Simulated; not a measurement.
This script makes vertical energies of changing the electron count of CH8AlNSi, SMILES CN[SiH2][AlH2] with the Python package of the program (0.2.0).

`ip.py`:
```python
# -*- coding: utf-8 -*-
import dft as az


def energy(molecule, charge=0, unpaired=0):
    calc = molecule.calculation().basis(gaussian="def2-SVPD").functional("r2scan")
    if charge:
        calc = calc.charge(charge)
    if unpaired:
        calc = calc.spin("collinear", total=unpaired)
    report = calc.run(threads=1, pin="off").report
    if report["published_state_doubts"]:
        print("  doubts:", report["published_state_doubts"])
    return report["free_energy_ev"]


def main():
    geometry_ang = [
        ("C", [-1.3538, 1.008, 0.2405]),
        ("N", [0.0222, 1.3427, 0.1332]),
        ("Si", [0.9497, -0.074, 0.6704]),
        ("Al", [0.9463, -1.8129, -0.9086]),
        ("H", [-1.9772, 1.9302, -0.1317]),
        ("H", [-1.688, 0.864, 1.282]),
        ("H", [-1.6514, 0.1896, -0.4096]),
        ("H", [0.2954, 1.5169, -0.8807]),
        ("H", [0.4771, -0.5319, 2.0226]),
        ("H", [2.3914, 0.3238, 0.8633]),
        ("H", [0.2682, -3.2452, -0.4653]),
        ("H", [1.3972, -1.5663, -2.3821]),
    ]
    mol = az.Crystal.molecule()
    for symbol, xyz in geometry_ang:
        mol = mol.atom(symbol, xyz)

    parent = energy(mol, 0, 0)
    cation = energy(mol, 1, 1)
    print(f"E(N)   = {parent:.5f} eV")
    print(f"E(N-1) = {cation:.5f} eV  (1 unpaired)")
    print(f"vertical ionisation energy {cation - parent:.3f} eV")
    anion = energy(mol, -1, 1)
    print(f"E(N+1) = {anion:.5f} eV  (1 unpaired)")
    print(f"vertical electron affinity {parent - anion:.3f} eV" + ("" if anion < parent else " (unbound in this basis)"))
    print(f"fundamental gap IP - EA = {cation + anion - 2 * parent:.3f} eV")


if __name__ == "__main__":
    main()
```

What does it cost to change the electron count at this fixed geometry?

At this unrelaxed geometry removing an electron costs 8.27 eV and adding one releases 0.78 eV.

The run itself:

Output of `python ip.py`:
```text
E(N)   = -17121.62584 eV
E(N-1) = -17113.35587 eV  (1 unpaired)
vertical ionisation energy 8.270 eV
E(N+1) = -17122.40816 eV  (1 unpaired)
vertical electron affinity 0.782 eV
fundamental gap IP - EA = 7.488 eV
```

Reading the output:
- The settings weren't tested for convergence.
- The geometry is a force-field or estimated start, not a minimum of this method, and the basis set is short of its limit. All parts are taken at fixed geometry, without zero-point energy. At an unrelaxed start these energies can be a whole eV from those at the minimum, and a small affinity can change sign.
- Run time: 56 s on 1 thread of Arm Neoverse V1 (shared host), peak memory 0.38 GiB.

(A comment or docstring line of the script was reworded after the run, the code is as it ran; lines on the test bed's own set-up are left out of the output.)
